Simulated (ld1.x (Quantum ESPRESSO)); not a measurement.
**A PAW potential for erbium, from input to tests**

Task: generate the file, and judge it by its errors in other configurations, its logarithmic derivatives, its ghosts and its cutoff.

Program: ld1.x (Quantum ESPRESSO) 7.5. Reference atom: PBEsol, scalar-relativistic, spherical and spin-unpolarised. All values are calculated.

### 1 The design

The settings as typed:

```json
{
  "element": "erbium (Er, Z = 68)",
  "type": "PAW",
  "frozen core": "[Kr] 4d10",
  "valence charge": "22",
  "reference configuration": "4f11.5 5s2 5p6 5d0.5 6s2 6p0",
  "partial waves": "5s (bound): rcut 2.20, rcutus 2.45 bohr; 6s (bound): rcut 2.20, rcutus 2.45 bohr; 5p (bound): rcut 1.95, rcutus 2.10 bohr; 6p (bound, empty): rcut 1.95, rcutus 2.10 bohr; 5d (bound): rcut 2.20, rcutus 2.50 bohr; 5d channel at 1 Ry: rcut 2.20, rcutus 2.50 bohr; 4f (bound): rcut 0.60, rcutus 0.75 bohr; 4f channel at 1.3 Ry: rcut 0.60, rcutus 0.75 bohr",
  "local potential": "all-electron potential smoothed inside 1.75 bohr (lloc = -1)",
  "core correction": "Bessel-smoothed model core inside 0.65 bohr",
  "augmentation charge": "BESSEL, radius 0.60 bohr"
}
```

### 2 Generating the potential

Contents of Er.in:

```
 &input
   title='Er', zed=68., rel=1, dft='PBESOL', iswitch=3,
   config='[Xe] 4f11.5 5d0.5 6s2 6p0',
   nld=4, rlderiv=2.70, eminld=-6.0, emaxld=5.0, deld=0.02
 /
 &inputp
   pseudotype=3, lpaw=.true., tm=.true., lloc=-1, rcloc=1.75,
   nlcc=.true., new_core_ps=.true., rcore=0.65,
   which_augfun='BESSEL', rmatch_augfun=0.60,
   file_pseudopw='Er.UPF', file_wfcaegen='ae.wfc', file_wfcncgen='nc.wfc', file_beta='beta', file_chi='chi', file_wfcusgen='us.wfc'
 /
8
5S  1  0   2.00   0.00  2.20  2.45  0.0
6S  2  0   2.00   0.00  2.20  2.45  0.0
5P  2  1   6.00   0.00  1.95  2.10  0.0
6P  3  1   0.00   0.00  1.95  2.10  0.0
5D  3  2   0.50   0.00  2.20  2.50  0.0
5D  3  2   0.00   1.00  2.20  2.50  0.0
4F  4  3  11.50   0.00  0.60  0.75  0.0
4F  4  3   0.00   1.30  0.60  0.75  0.0
 &test
   configts(1)='4f11.5 5s2 5p6 5d0.5 6s2 6p0'
 /
```

Launch:

```
ld1.x < Er.in > Er.out
```

Output in Er.out (without the banner and most projector matrices):

```text
     Program LD1 v.7.5
     --------------------------- All-electron run ----------------------------

     Er
     scalar relativistic calculation

     atomic number is 68.00
     dft =PBESOL   lsd =0 sic =0 latt =0  beta=0.20 tr2=1.0E-14
     Exchange-correlation= PBESOL
                           (   1   4  10   8   0   0   0)
     mesh =1267 r(mesh) = 100.03222 a.u. xmin = -7.00 dx = 0.01250
     1 Ry =  13.60569312 eV, c = 137.03599908

     n l     nl                  e(Ry)          e(Ha)          e(eV)
     1 0     1S 1( 2.00)     -4215.7062     -2107.8531    -57357.6048
     2 0     2S 1( 2.00)      -708.4573      -354.2286     -9639.0525
     2 1     2P 1( 6.00)      -626.6665      -313.3333     -8526.2325
     3 0     3S 1( 2.00)      -158.9439       -79.4719     -2162.5417
     3 1     3P 1( 6.00)      -134.0694       -67.0347     -1824.1073
     4 0     4S 1( 2.00)       -31.5480       -15.7740      -429.2330
     4 1     4P 1( 6.00)       -23.3632       -11.6816      -317.8726
     3 2     3D 1(10.00)      -102.9319       -51.4660     -1400.4603
     5 0     5S 1( 2.00)        -3.9711        -1.9855       -54.0295
     5 1     5P 1( 6.00)        -2.0700        -1.0350       -28.1632
     4 2     4D 1(10.00)       -12.4044        -6.2022      -168.7699
     4 3     4F 1(11.50)        -0.4617        -0.2308        -6.2817
     5 2     5D 1( 0.50)        -0.1136        -0.0568        -1.5452
     6 0     6S 1( 2.00)        -0.3082        -0.1541        -4.1926
     6 1     6P 1( 0.00)        -0.0917        -0.0458        -1.2474

     final scf error:  8.9E-15 reached in  38 iterations

     Etot =  -26164.234853 Ry,  -13082.117426 Ha, -355982.550201 eV

     Ekin =   28368.265656 Ry,   14184.132828 Ha,  385969.916943 eV
     Encl =  -64209.640786 Ry,  -32104.820393 Ha, -873616.668076 eV
     Eh   =   10223.628311 Ry,    5111.814156 Ha,  139099.549405 eV
     Exc  =    -546.488033 Ry,    -273.244017 Ha,   -7435.348473 eV

     normalization and overlap integrals

     s(1S/1S) =  1.000000  <r> =   0.0204  <r2> =    0.0006  r(max) =   0.0128
     s(2S/2S) =  1.000000  <r> =   0.0865  <r2> =    0.0088  r(max) =   0.0728
     s(2P/2P) =  1.000000  <r> =   0.0767  <r2> =    0.0072  r(max) =   0.0596
     s(3S/3S) =  1.000000  <r> =   0.2254  <r2> =    0.0581  r(max) =   0.2081
     s(3P/3P) =  1.000000  <r> =   0.2246  <r2> =    0.0585  r(max) =   0.2030
     s(4S/4S) =  1.000000  <r> =   0.5080  <r2> =    0.2914  r(max) =   0.4750
     s(4P/4P) =  1.000000  <r> =   0.5389  <r2> =    0.3305  r(max) =   0.4931
     s(3D/3D) =  1.000000  <r> =   0.2038  <r2> =    0.0488  r(max) =   0.1662
     s(5S/5S) =  1.000000  <r> =   1.2443  <r2> =    1.7447  r(max) =   1.1113
     s(5P/5P) =  1.000000  <r> =   1.4786  <r2> =    2.4939  r(max) =   1.2751
     s(4D/4D) =  1.000000  <r> =   0.5831  <r2> =    0.3948  r(max) =   0.5120
     s(4F/4F) =  1.000000  <r> =   0.8012  <r2> =    0.8719  r(max) =   0.5056
     s(5D/5D) =  1.000000  <r> =   3.1457  <r2> =   12.7047  r(max) =   1.9748
     s(6S/6S) =  1.000000  <r> =   3.8725  <r2> =   17.0888  r(max) =   3.2560
     s(6P/6P) =  1.000000  <r> =   5.5997  <r2> =   36.4208  r(max) =   4.5064

     ------------------------ End of All-electron run ------------------------

     --------------------- Generating PAW atomic setup --------------------

      Generating local potential from pseudized AE potential:
      Matching radius rcloc =   1.7500

      Local pseudo, rcloc= 1.743 Estimated cut-off energy=     8.24 Ry

      Computing core charge for nlcc:

       r > 0.66 : true rho core
      Core charge pseudized with two Bessel functions
      Integrated core pseudo-charge :  27.06
      Wfc-us  5S rcutus= 2.473  Estimated cut-off energy=     9.47 Ry
      Wfc-us  6S rcutus= 2.473  Estimated cut-off energy=    19.31 Ry
      Wfc-us  5P rcutus= 2.076  Estimated cut-off energy=    19.35 Ry
      Wfc-us  6P rcutus= 2.076  Estimated cut-off energy=    33.69 Ry
      Wfc-us  5D rcutus= 2.473  Estimated cut-off energy=    18.39 Ry
      Wfc-us  5D rcutus= 2.473  Estimated cut-off energy=    24.46 Ry
      Wfc-us  4F rcutus= 0.745  Estimated cut-off energy=   280.12 Ry
      Wfc-us  4F rcutus= 0.745  Estimated cut-off energy=   287.45 Ry

     Required augmentation: BESSEL   radius:    0.600000
     Suggested rho cutoff for augmentation: 426.18 Ry

     Estimated PAW energy = -877.408213 Ryd

     The PAW screened D coefficients
     2.01700     4.20336     0.00000     0.00000     0.00000     0.00000
     0.00000     0.00000
     4.20336     3.66361     0.00000     0.00000     0.00000     0.00000
     0.00000     0.00000
     0.00000     0.00000     1.23383     0.49188     0.00000     0.00000
     0.00000     0.00000
     0.00000     0.00000     0.49188     0.13805     0.00000     0.00000
     0.00000     0.00000
     0.00000     0.00000     0.00000     0.00000     0.07186     0.09824
     0.00000     0.00000
     0.00000     0.00000     0.00000     0.00000     0.09824     0.13085
     0.00000     0.00000
     0.00000     0.00000     0.00000     0.00000     0.00000     0.00000
   -17.89558   -11.50160
     0.00000     0.00000     0.00000     0.00000     0.00000     0.00000
   -11.50160    -7.47722

     The PAW descreened D coefficients (US)
     5.62306    -5.04266     0.00000     0.00000     0.00000     0.00000
     0.00000     0.00000
    -5.04266    -5.68429     0.00000     0.00000     0.00000     0.00000
     0.00000     0.00000
     0.00000     0.00000    -0.40620    -0.94563     0.00000     0.00000
     0.00000     0.00000
     0.00000     0.00000    -0.94563    -0.47076     0.00000     0.00000
     0.00000     0.00000
     0.00000     0.00000     0.00000     0.00000     0.81067     0.91808
     0.00000     0.00000
     0.00000     0.00000     0.00000     0.00000     0.91808     1.00897
     0.00000     0.00000
     0.00000     0.00000     0.00000     0.00000     0.00000     0.00000
   -15.74121    -9.96484
     0.00000     0.00000     0.00000     0.00000     0.00000     0.00000
    -9.96484    -6.37368

     ------------------- End of pseudopotential generation -------------------

     [... the all-electron block is printed once more ...]


     Computing logarithmic derivative in   2.71628
     Computing logarithmic derivative in   2.71628
     Computing the partial wave expansion
     R is outside the sphere for l=    0 j= 0.00
     R is outside the sphere for l=    0 j= 0.00
     R is outside the sphere for l=    1 j= 0.00
     R is outside the sphere for l=    1 j= 0.00
     R is outside the sphere for l=    2 j= 0.00
     R is outside the sphere for l=    2 j= 0.00
     R is outside the sphere for l=    3 j= 0.00
     R is outside the sphere for l=    3 j= 0.00

     ---------------------- Testing the pseudopotential ----------------------

     Er
     scalar relativistic calculation

     atomic number is 68.00   valence charge is 22.00
     dft = SLA  PW   PSX  PSC   lsd =0 sic =0 latt =0  beta=0.20 tr2=1.0E-14
     mesh =1267 r(mesh) = 100.03222 xmin = -7.00 dx = 0.01250

     n l     nl             e AE (Ry)        e PS (Ry)    De AE-PS (Ry)
     4 3     4F   1(11.50)       -0.46170       -0.46174        0.00004
     1 0     5S   1( 2.00)       -3.97110       -3.97112        0.00003
     2 1     5P   1( 6.00)       -2.06995       -2.06997        0.00002
     3 2     5D   1( 0.50)       -0.11357       -0.11359        0.00001
     2 0     6S   1( 2.00)       -0.30815       -0.30815       -0.00000
     3 1     6P   1( 0.00)       -0.09168       -0.09169        0.00001

     eps = 4.3E-15  iter = 14

     Etot =  -26164.234853 Ry,  -13082.117426 Ha, -355982.550201 eV
     Etotps =  -877.408222 Ry,    -438.704111 Ha,  -11937.747018 eV

     Ekin =     714.632377 Ry,     357.316189 Ha,    9723.068823 eV
     Encl =   -1414.794999 Ry,    -707.397500 Ha,  -19249.266590 eV
     Ehrt =     369.242331 Ry,     184.621166 Ha,    5023.797848 eV
     Ecxc =    -546.487932 Ry,    -273.243966 Ha,   -7435.347099 eV
     (Ecc =    -110.447048 Ry,     -55.223524 Ha,   -1502.708645 eV)

     ---------------------- End of pseudopotential test ----------------------
```

Run time: 1.7 s. Hardware: 1 thread of Neoverse-V2, shared host. This counts the later configuration tests of the new file too.

All-electron and pseudo partial waves u(r) = r·R(r), from the program's wave files:

```tsv
r (bohr)	6s AE	6s PS	6p AE	6p PS
0.125	0.0666	0.2157	-0.0517	-0.0107
0.250	0.0059	0.4141	-0.0066	-0.0409
0.375	-0.1529	0.5800	0.0965	-0.0853
0.500	-0.1007	0.7013	0.0847	-0.1360
0.625	0.0449	0.7707	0.0075	-0.1845
0.750	0.1730	0.7858	-0.0761	-0.2230
0.875	0.2440	0.7495	-0.1388	-0.2460
1.000	0.2572	0.6688	-0.1740	-0.2508
1.125	0.2258	0.5543	-0.1840	-0.2378
1.250	0.1648	0.4180	-0.1739	-0.2097
1.375	0.0871	0.2726	-0.1494	-0.1711
1.500	0.0023	0.1289	-0.1150	-0.1263
1.625	-0.0828	-0.0041	-0.0746	-0.0792
1.750	-0.1639	-0.1208	-0.0310	-0.0322
1.875	-0.2384	-0.2187	0.0137	0.0136
2.000	-0.3049	-0.2983	0.0581	0.0581
2.125	-0.3629	-0.3618	0.1011	0.1011
2.250	-0.4124	-0.4126	0.1421	0.1421
2.375	-0.4540	-0.4540	0.1808	0.1808
2.500	-0.4880	-0.4880	0.2169	0.2169
2.625	-0.5152	-0.5152	0.2503	0.2503
2.750	-0.5363	-0.5363	0.2810	0.2810
2.875	-0.5519	-0.5519	0.3091	0.3091
3.000	-0.5624	-0.5624	0.3345	0.3345
3.125	-0.5687	-0.5687	0.3574	0.3574
3.250	-0.5711	-0.5711	0.3777	0.3777
```

### 3 Transferability test

Contents of Er.test.in:

```
 &input
   title='Er', zed=68., rel=1, dft='PBESOL', iswitch=2,
   config='[Xe] 4f11.5 5d0.5 6s2 6p0'
 /
 &test
   file_pseudo='Er.UPF', nconf=8,
   configts(1)='4f11.5 5s2 5p6 5d0.5 6s2 6p0',
   configts(2)='4f12 5s2 5p6 5d0 6s2 6p0',
   configts(3)='4f12 5s2 5p6 5d0 6s1 6p0',
   configts(4)='4f12 5s2 5p6 5d0 6s0 6p0',
   configts(5)='4f12 5s2 5p6 5d0 6s0 6p2',
   configts(6)='4f12 5s2 5p6 5d0 6s0 6p1',
   configts(7)='4f11 5s2 5p6 5d1 6s2 6p0',
   configts(8)='4f12 5s2 5p5 5d0 6s2 6p0'
 /
```

Launch:

```
ld1.x < Er.test.in > Er.test.out
```

Er.test.out, the pseudopotential blocks:

```text
     ---------------------- Testing the pseudopotential ----------------------

     Er
     scalar relativistic calculation

     atomic number is 68.00   valence charge is 22.00
     dft =SLA  PW   PSX  PSC   lsd =0 sic =0 latt =0  beta=0.20 tr2=1.0E-14
     mesh =1267 r(mesh) = 100.03222 xmin = -7.00 dx = 0.01250

     n l     nl             e AE (Ry)        e PS (Ry)    De AE-PS (Ry)
     4 3     4F   1(11.50)       -0.46170       -0.46174        0.00004
     1 0     5S   1( 2.00)       -3.97110       -3.97112        0.00003
     2 1     5P   1( 6.00)       -2.06995       -2.06997        0.00002
     3 2     5D   1( 0.50)       -0.11357       -0.11359        0.00001
     2 0     6S   1( 2.00)       -0.30815       -0.30815       -0.00000
     3 1     6P   1( 0.00)       -0.09168       -0.09169        0.00001

     eps = 4.4E-15  iter = 14

     Etot =  -26164.234852 Ry,  -13082.117426 Ha, -355982.550201 eV
     Etotps =  -877.408222 Ry,    -438.704111 Ha,  -11937.747018 eV

     Ekin =     714.632377 Ry,     357.316189 Ha,    9723.068823 eV
     Encl =   -1414.794999 Ry,    -707.397500 Ha,  -19249.266590 eV
     Ehrt =     369.242331 Ry,     184.621166 Ha,    5023.797848 eV
     Ecxc =    -546.487932 Ry,    -273.243966 Ha,   -7435.347099 eV
     (Ecc =    -110.447048 Ry,     -55.223524 Ha,   -1502.708645 eV)

     ---------------------- End of pseudopotential test ----------------------

     ---------------------- Testing the pseudopotential ----------------------

     Er
     scalar relativistic calculation

     atomic number is 68.00   valence charge is 22.00
     dft =SLA  PW   PSX  PSC   lsd =0 sic =0 latt =0  beta=0.20 tr2=1.0E-14
     mesh =1267 r(mesh) = 100.03222 xmin = -7.00 dx = 0.01250

     n l     nl             e AE (Ry)        e PS (Ry)    De AE-PS (Ry)
     4 3     4F   1(12.00)       -0.23379       -0.19948       -0.03432  !
     1 0     5S   1( 2.00)       -3.81490       -3.78942       -0.02548  !
     2 1     5P   1( 6.00)       -1.94151       -1.92578       -0.01573  !
     3 2     5D   1( 0.00)       -0.06835       -0.05822       -0.01013  !
     2 0     6S   1( 2.00)       -0.28286       -0.28907        0.00621  !
     3 1     6P   1( 0.00)       -0.08180       -0.07688       -0.00492

     eps = 1.5E-15  iter = 27

     Etot =  -26164.364000 Ry,  -13082.182000 Ha, -355984.307337 eV
     Etotps =  -877.529355 Ry,    -438.764678 Ha,  -11939.395111 eV
     dEtot_ae =      -0.129147 Ry
     dEtot_ps =      -0.121133 Ry,   Delta E=      -0.008015 Ry

     Ekin =     717.408284 Ry,     358.704142 Ha,    9760.836952 eV
     Encl =   -1421.631201 Ry,    -710.815600 Ha,  -19342.277851 eV
     Ehrt =     373.661583 Ry,     186.830792 Ha,    5083.924831 eV
     Ecxc =    -546.968021 Ry,    -273.484011 Ha,   -7441.879042 eV
     (Ecc =    -110.447048 Ry,     -55.223524 Ha,   -1502.708645 eV)

     ---------------------- End of pseudopotential test ----------------------
```

6 tests gave no usable energy difference (4f12 5s2 5p6 5d0 6s1 6p0; 4f12 5s2 5p6 5d0 6s0 6p0; 4f12 5s2 5p6 5d0 6s0 6p2; 4f12 5s2 5p6 5d0 6s0 6p1; others); the test run stopped with "negative rho".

Excitation and ionisation energies from 4f11.5 5s2 5p6 5d0.5 6s2 6p0, with the error of the potential.

| valence configuration | charge | ΔE all-electron (eV) | error AE − PS (meV) |
| --- | --- | --- | --- |
| 4f12 5s2 5p6 5d0 6s2 6p0 | 0 | -1.757 | -109 |

### 4 Scattering by logarithmic derivatives

Taken from the files of the generation run. The phase is arctan(r·u′/u) with u = r·R, unwrapped, with energies in Ry. A pole is an energy at which the radial function vanishes at the test radius. The pseudo phase is shifted by a multiple of π to meet the all-electron one at the reference energy. Levels narrower than the energy grid can be missing from the poles. Left out: s, where the overlap operator is not positive , so their phases aren't trusted. The last column is the largest difference on the grid between −1 and +1 Ry.

```tsv
channel	radius (bohr)	reference (Ry)	poles AE	poles PS	window around the reference with phases within 0.05 rad (Ry)	largest difference near zero (rad)
p	2.72	-0.09	-1.88, 4.58	-1.88, 4.67	the whole range	0.000
d	2.72	-0.11	0.86	0.86	below 3.4	0.000
f	2.72	-0.46	-0.43, 4.07	-0.43, 4.07	the whole range	0.000
```

Phases (rad) along the scan:

```tsv
E (Ry)	p AE	p PS	f AE	f PS
-6.00	1.408	1.408	1.430	1.430
-5.48	1.398	1.398	1.424	1.424
-4.96	1.387	1.387	1.417	1.417
-4.44	1.371	1.372	1.410	1.410
-3.92	1.351	1.351	1.402	1.402
-3.40	1.319	1.319	1.391	1.391
-2.88	1.252	1.252	1.379	1.379
-2.36	0.857	0.857	1.364	1.364
-1.84	-1.595	-1.595	1.345	1.345
-1.32	-1.750	-1.750	1.317	1.317
-0.80	-1.828	-1.828	1.260	1.260
-0.28	-1.915	-1.915	-1.807	-1.807
0.24	-2.057	-2.057	-1.924	-1.924
0.76	-2.374	-2.373	-2.051	-2.051
1.28	-3.230	-3.226	-2.336	-2.336
1.80	-4.083	-4.079	-3.195	-3.195
2.32	-4.398	-4.394	-4.147	-4.147
2.84	-4.534	-4.531	-4.471	-4.471
3.36	-4.611	-4.607	-4.609	-4.608
3.88	-4.662	-4.658	-4.689	-4.689
4.40	-4.701	-4.696	-4.750	-4.750
4.92	-4.733	-4.727	-4.807	-4.806
```

### 5 Cutoff and ghost test in a Bessel basis

This step uses the generator's waves and projectors in a separate script. Basis: spherical Bessel functions vanishing at 20 bohr, q² up to the cutoff; potential fixed at the reference.

No cutoffs are read. The overlap operator is not positive in s (lowest eigenvalue -0.004), so the test is not defined there. The ghost test is not conclusive.

### 6 Results

| quantity | value |
| --- | --- |
| cutoffs | not determined |
| bound ghosts | not determined |
| largest test error (AE − PS) | -109 meV, for 4f12 5s2 5p6 5d0 6s2 6p0 (6 tests unsolved) |
| largest phase difference near zero energy, channels read | 0.000 rad |
| lowest eigenvalue of the overlap (Bessel basis) | -0.004 (s) |

**Reading.** The overlap operator is not positive definite in s, so a plane-wave run would break down once the basis is large enough. By total energies transferability is poor: the largest error is 109 meV on 1.8 eV, for 4f12 5s2 5p6 5d0 6s2 6p0. The test run broke off, so later configurations gave nothing; the verdict rests on few tests. No cutoffs are read. Ghosts could not be judged. Near zero energy the phases of the channels with partial waves that could be evaluated agree within 0.001 rad. These are tests on the free atom; a crystal test is still owed.
